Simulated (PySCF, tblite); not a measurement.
**Ge3PH8 radical: geometry, infrared bands and EPR parameters**

Aim: predict the infrared bands and EPR parameters of Ge3PH8 radical (`[PH2][GeH2][GeH2][GeH2]`).

The runs use tblite 0.8.0 and PySCF 2.14.0, with density-fitted response routines of our own; the level of theory stands in each step. All values are computed, except where a source is named. Atoms count from 0, in the outputs and in this text.

### 1 The starting structure

12 atoms, charge 0, multiplicity 2; geometry from: force field or distance geometry start.

Bonds of the start (Å): P0–Ge1 2.30, Ge1–Ge2 2.39, Ge2–Ge3 2.40, P0–H4 1.46, P0–H5 1.46, Ge1–H6 1.55, Ge1–H7 1.54, Ge2–H8 1.55, Ge2–H9 1.56, Ge3–H10 1.55, Ge3–H11 1.54.

### 2 Geometry optimisation with GFN2-xTB

What the job is given:

```
{"job": {"kind": "relax", "xc": "GFN2-xTB", "basis": "xTB"}, "charge": 0, "multiplicity": 2}
P      2.455000    -0.351000    -0.134800
Ge     0.482800    -1.005600    -1.115300
Ge    -1.323100    -0.494700     0.361300
Ge    -1.292400     1.855300     0.853000
H      2.086400    -0.880800     1.177200
H      1.956500     0.989100     0.153700
H      0.525600    -2.535500    -1.363400
H      0.305500    -0.255800    -2.444600
H     -1.179800    -1.306400     1.670900
H     -2.675800    -0.853000    -0.329400
H      0.021900     2.186000     1.604000
H     -1.361400     2.651600    -0.458400
```

Command:

```bash
$ OMP_NUM_THREADS=1 python probes_run.py task.json out
```

This one command runs all jobs of the session in turn.

The program printed:

```text
step      E/eV     max force
  0    -335.69126    1.355
  1    -335.77407    1.190
  2    -335.91294    1.459
  3    -335.95331    0.902
  4    -336.04681    0.388
  5    -336.06654    0.384
  6    -336.08592    0.369
  7    -336.10122    0.235
  8    -336.10697    0.217
  9    -336.10960    0.158
 10    -336.11233    0.140
 11    -336.11471    0.121
 12    -336.11677    0.122
 13    -336.11850    0.111
 14    -336.12020    0.103
 15    -336.12191    0.106
 16    -336.12349    0.114
 17    -336.12490    0.121
 18    -336.12619    0.107
 19    -336.12737    0.101
 20    -336.12850    0.106
 21    -336.12961    0.092
 22    -336.13057    0.078
 23    -336.13134    0.067
 24    -336.13209    0.067
 25    -336.13306    0.089
 26    -336.13447    0.106
 27    -336.13605    0.105
 28    -336.13715    0.070
 29    -336.13761    0.041
 30    -336.13788    0.049
 31    -336.13822    0.060
 32    -336.13867    0.074
 33    -336.13920    0.090
 34    -336.13969    0.075
 35    -336.14003    0.040
 36    -336.14022    0.027
 37    -336.14032    0.027
 38    -336.14041    0.031
 39    -336.14056    0.036
 40    -336.14079    0.048
 41    -336.14108    0.053
 42    -336.14131    0.038
 43    -336.14144    0.029
 44    -336.14154    0.028
 45    -336.14169    0.035
 46    -336.14194    0.051
 47    -336.14223    0.054
 48    -336.14245    0.043
 49    -336.14256    0.022
 50    -336.14262    0.022
 51    -336.14267    0.022
 52    -336.14275    0.031
 53    -336.14289    0.044
 54    -336.14309    0.046
 55    -336.14328    0.031
 56    -336.14339    0.023
 57    -336.14346    0.021
 58    -336.14354    0.026
 59    -336.14366    0.029
 60    -336.14382    0.028
 61    -336.14394    0.023
 62    -336.14400    0.019
 63    -336.14403    0.013
 64    -336.14405    0.014
 65    -336.14408    0.021
 66    -336.14411    0.024
 67    -336.14414    0.019
 68    -336.14417    0.011
 69    -336.14418    0.009
```

Relaxation path: (not every step is listed)

```csv
step,energy from step 0 (eV),largest force (eV/Å)
0,0.0000,1.3549
1,-0.0828,1.1899
2,-0.2217,1.4589
3,-0.2620,0.9016
4,-0.3555,0.3879
5,-0.3753,0.3835
6,-0.3947,0.3689
7,-0.4100,0.2346
8,-0.4157,0.2165
13,-0.4272,0.1109
18,-0.4349,0.1069
23,-0.4401,0.0674
28,-0.4459,0.0703
33,-0.4479,0.0897
38,-0.4491,0.0314
43,-0.4502,0.0289
48,-0.4512,0.0427
53,-0.4516,0.0439
58,-0.4523,0.0257
63,-0.4528,0.0125
64,-0.4528,0.0137
65,-0.4528,0.0208
66,-0.4529,0.0240
67,-0.4529,0.0191
68,-0.4529,0.0106
69,-0.4529,0.0086
```

Close pairs (by a distance rule), those that changed most:

```csv
bond,before (Å),after (Å),change (Å)
Ge1–Ge2,2.388,2.467,+0.079
P0–H4,1.462,1.389,-0.073
P0–H5,1.459,1.389,-0.070
Ge2–Ge3,2.401,2.450,+0.048
Ge3–H11,1.536,1.574,+0.038
Ge3–H10,1.549,1.579,+0.030
Ge2–H9,1.561,1.534,-0.027
Ge1–H6,1.550,1.529,-0.021
```

The next job starts from the end point, and lists it.

### 3 Harmonic vibrations with GFN2-xTB

What the job is given:

```
{"job": {"kind": "ir", "xc": "GFN2-xTB", "basis": "xTB"}, "charge": 0, "multiplicity": 2}
P      2.620362    -0.462637    -0.214042
Ge     0.512241    -0.942821    -0.993874
Ge    -1.451447    -0.380781     0.388977
Ge    -1.630678     1.992949     0.966523
H      2.329500    -0.862673     1.083950
H      2.286611     0.857570     0.060293
H      0.442284    -2.419575    -1.385595
H      0.371451    -0.270152    -2.353966
H     -1.378904    -1.299787     1.621147
H     -2.665263    -1.024272    -0.292439
H     -0.164349     2.184245     1.521471
H     -1.270610     2.627249    -0.428470
```

The program printed:

```text
mode    cm-1     km/mol
  1      12.0      0.60
  2      35.1      0.93
  3      65.7      0.41
  4      79.5      6.30
  5      97.8     14.48
  6     177.1      1.64
  7     197.8     10.95
  8     217.3      0.90
  9     253.2     12.97
 10     362.1      4.78
 11     407.0     42.75
 12     430.9     10.47
 13     497.4     58.74
 14     518.4    368.45
 15     531.3      4.54
 16     590.6     54.41
 17     729.4     30.73
 18     737.2    307.10
 19     845.8    239.88
 20     865.0     76.82
 21     880.2    562.43
 22    1116.1      8.96
 23    1504.4    460.38
 24    1617.0    627.28
 25    1695.6    550.50
 26    1752.0    243.34
 27    1793.5    793.39
 28    1852.1    691.82
 29    2255.0    125.75
 30    2315.2    117.91
```

The strongest bands and the atoms that carry them (share of the mass-weighted mode):

```csv
cm⁻¹,km/mol,atoms
518,368.4,"H6 46 %, H9 26 %"
737,307.1,"H4 48 %, H7 17 %, H5 16 %"
880,562.4,"H10 39 %, H11 38 %, H8 10 %"
1504,460.4,"H10 59 %, H11 38 %"
1617,627.3,"H11 59 %, H10 39 %"
1696,550.5,"H8 61 %, H9 33 %"
1794,793.4,"H9 62 %, H8 35 %"
1852,691.8,"H7 74 %, H6 23 %"
```

### 4 EPR parameters: B3LYP/def2-TZVP-core+pcH-1

Same as in step 3 but for these lines:

```diff
@@ -1,2 +1,2 @@
-{"job": {"kind": "ir", "xc": "GFN2-xTB", "basis": "xTB"}, "charge": 0, "multiplicity": 2}
+{"job": {"kind": "epr", "basis": "pcH-1"}, "charge": 0, "multiplicity": 2}
 P      2.620362    -0.462637    -0.214042
```

With the program's defaults for keys left out, this is: UKS B3LYP, def2-TZVP-core on Ge, pcH-1 on H P, non-relativistic, mean-field spin-orbit, GIAO.

The program printed:

```text
UKS, coarse grid
  cycle   1  E = -6577.17683266  |g| = 2.25e+00
  cycle   2  E = -6577.10842797  |g| = 1.38e+00
  cycle   3  E = -6577.28210598  |g| = 6.02e-01
  cycle   4  E = -6577.33611884  |g| = 5.71e-02
  cycle   5  E = -6577.33763789  |g| = 2.54e-02
  cycle   6  E = -6577.33793826  |g| = 5.55e-03
  cycle   7  E = -6577.33794995  |g| = 1.11e-03
  cycle   8  E = -6577.33794981  |g| = 4.88e-04
UKS, final grid
  cycle   1  E = -6577.33798974  |g| = 3.91e-04
  cycle   2  E = -6577.33798974  |g| = 4.26e-04
  cycle   3  E = -6577.33798979  |g| = 6.42e-05
  cycle   4  E = -6577.33798979  |g| = 3.46e-05
  cycle   5  E = -6577.33798979  |g| = 8.51e-06
E = -6577.33798979 Eh   <S^2> = 0.7527 (exact 0.7500)
g shifts (ppm)      1          2          3
  rmc          -156       -156       -156
  gc             -3        -17        -11
  oz_so         823      24487      51667
  total         664      24314      51501
hyperfine (MHz)  atom isotope    a_iso     a_fc   dipolar eigenvalues
    0   31P      10.20      10.04     -4.69     -3.54      8.23
    1  73Ge     -25.92     -26.23     -8.33      3.91      4.42
    2  73Ge     -16.31     -16.57    -12.48      5.47      7.01
    3  73Ge    -248.11    -250.15    -57.19     28.15     29.03
    4    1H       2.11       2.10     -0.70     -0.42      1.12
    5    1H       0.23       0.23     -1.27     -0.69      1.96
    6    1H      44.60      44.59     -1.33      0.37      0.96
    7    1H      -1.45      -1.47     -1.56     -0.09      1.65
    8    1H      -5.98      -6.04     -2.65     -0.01      2.66
    9    1H      -7.78      -7.84     -2.62     -0.11      2.73
   10    1H      65.80      65.56     -6.47      0.76      5.71
   11    1H      76.31      76.07     -6.40      0.54      5.86
```

It took 8.9 min on 1 thread of Arm Neoverse V1, shared host; peak memory 1.6 GiB.

Principal g values 2.00298, 2.02663, 2.05382; g(iso) = 2.02781, against 2.00232 for a free electron.

Mean a(iso) over the nuclei that a row names, and the largest dipolar term of the row (other rows stand at the frozen geometry):

```
  nuclei  isotope  a(iso) (MHz)  a(iso) (G, at g = 2.0023)  largest dipolar term (MHz)
     Ge3     73Ge        -248.1                      -88.5                       -57.2
H10, H11       1H          71.1                       25.4                        -6.5
     Ge1     73Ge         -25.9                       -9.2                        -8.3
  H6, H7       1H          21.6                        7.7                         1.7
     Ge2     73Ge         -16.3                       -5.8                       -12.5
      P0      31P          10.2                        3.6                         8.2
  H8, H9       1H          -6.9                       -2.5                         2.7
  H4, H5       1H           1.2                        0.4                         2.0
```

Mulliken spin populations:

| atom | value (e) |
| --- | --- |
| P0 | 0.01 |
| Ge1 | 0.07 |
| Ge2 | 0.09 |
| Ge3 | 0.75 |
| H4 | 0.00 |
| H5 | 0.00 |
| H6 | 0.02 |
| H7 | 0.00 |
| H8 | 0.00 |
| H9 | 0.00 |
| H10 | 0.03 |
| H11 | 0.04 |

In first order the couplings over 0.8 MHz of 1H, 31P give 162 distinct lines over 75.5 G, if the averaged nuclei exchange fast; the same motion can average rows kept apart here too.

Orbitals, density, ELF and potential are computed afterwards from the orbital file.

ELF in a plane through or near 5 of the atoms.

Ten even steps from ' ' (0.00) to '@' (1.00):
```
                                                        
                                                        
                                                        
                  ::====        ..----::..              
      --++++--::==%%@@@@##      **%%%%**--..            
    --##%%%%##**##@@@@@@@@    ..%%@@@@##++::::::::..    
  --##@@@@@@%%++**@@@@@@@@    ..##%%%%++----==**##**==  
  ==%%@@@@@@::==..**%%##--      --====..--::--**%%%%**..
  --##@@@@@@----..++++--..      ..::..++**##::++%%%%##::
  ..--##%%%%%%%%%%%%++--========++++++..::::==##%%%%**..
      ::--====****::::::..**##++==++##**++++**####**==  
            ..----::##**..####::::::::++++==------..    
          ..**@@@@++::..--##**::::..--==::..            
        ..++@@@@@@@@%%++--======++##@@%%++..            
        ::##@@@@@@@@@@**..  ..**@@@@@@@@@@==            
          ==@@@@@@@@%%--      ##@@@@@@@@@@**            
            ::**##**::        ++@@@@@@@@%%--            
                                ::====::                
                                                        
                                                        
```
The map spans 10.4 Å across and 10.0 Å up, centred on the molecule. Atoms in the plane (x, y in Å): P0 (-2.4, 1.1), Ge3 (2.6, 0.8), H5 (-1.4, 2.0), H6 (-2.0, -2.0), H9 (1.5, -2.4).

log10 of the density (e/Å³) in the same plane.

Values, 10 rows by 14 columns:
```
-3.7 -4.0 -4.0 -4.0 -4.0 -4.0 -4.0 -4.0 -4.0 -4.0 -4.0 -4.0 -4.0 -4.0
-3.0 -3.3 -3.6 -3.3 -3.0 -3.0 -3.3 -3.6 -3.2 -3.0 -3.1 -3.5 -4.0 -4.0
-2.8 -2.7 -1.9 -1.5 -1.3 -1.1 -1.6 -2.4 -1.7 -1.4 -1.6 -2.1 -2.5 -3.1
-3.0 -1.9 -0.9 -0.3 -0.1  0.2 -1.0 -1.9 -1.1 -0.5 -0.4 -0.8 -1.5 -2.3
-3.0 -1.9 -0.7  0.0  0.4 -0.5 -1.1 -1.5 -1.2 -0.3  1.9  0.1 -1.0 -2.0
-3.6 -2.5 -1.6 -0.9 -0.4  0.5 -0.2 -0.5 -0.4 -0.4 -0.4 -0.8 -1.5 -2.3
-4.0 -3.4 -2.3 -1.2 -0.3  0.0 -0.4 -0.5  0.2 -0.4 -1.1 -2.0 -2.6 -3.2
-4.0 -3.7 -2.5 -1.3 -0.4 -0.8 -1.4 -1.3 -0.4  0.0 -1.1 -2.4 -3.3 -4.0
-4.0 -4.0 -3.3 -2.6 -2.1 -2.3 -2.6 -2.3 -1.5 -1.4 -2.0 -3.0 -4.0 -4.0
-4.0 -4.0 -4.0 -4.0 -3.8 -3.8 -3.9 -3.6 -3.1 -3.0 -3.3 -4.0 -3.9 -3.9
```
The map spans 10.4 Å across and 10.0 Å up, centred on the molecule. Atoms in the plane (x, y in Å): P0 (-2.4, 1.1), Ge3 (2.6, 0.8), H5 (-1.4, 2.0), H6 (-2.0, -2.0), H9 (1.5, -2.4).

On the surface of density 0.002 e/bohr³ the electrostatic potential runs from -0.58 V near P0 to 0.97 V near Ge3.

The spin density lies nearest to Ge3 61 %; Ge2 10 %; H10, H11 about 8 % each.

### 5 Results

```
                                                                  quantity                    value
                                 strongest single infrared mode (GFN2-xTB)    1794 cm⁻¹, 793 km/mol
                                              zero-point energy (GFN2-xTB)            34.9 kcal/mol
                                                            g(iso) (B3LYP)                  2.02781
                                                                      ⟨S²⟩       0.753 (exact 0.75)
                                        largest a(iso) (averaged by class)  73Ge on Ge3, -248.1 MHz
potential on the surface of density 0.002 e/bohr³, 1st and 99th percentile       -0.58 V and 0.97 V
```

In words: Over 69 steps the energy fell by 0.453 eV; of the close pairs, Ge1–Ge2 changed most, 2.388 to 2.467 Å. No mode is imaginary among the 30: a minimum at this level. The strongest single mode, at 1794 cm⁻¹, moves mainly H9 and H8. GFN2-xTB is a fitted tight-binding method: band positions and strengths are rough. Its intensities can rank the bands wrongly. Ge3 carries the largest spin population, 0.75 e. The isotropic g lies 25.5 ppt above the free-electron value. The hyperfine terms hold no scalar relativity, which the heavier nuclei need. These values are for one conformer; the search (at its own cheap level) found 1 more, at 1.48 kcal/mol, and measured spectra average over such forms.
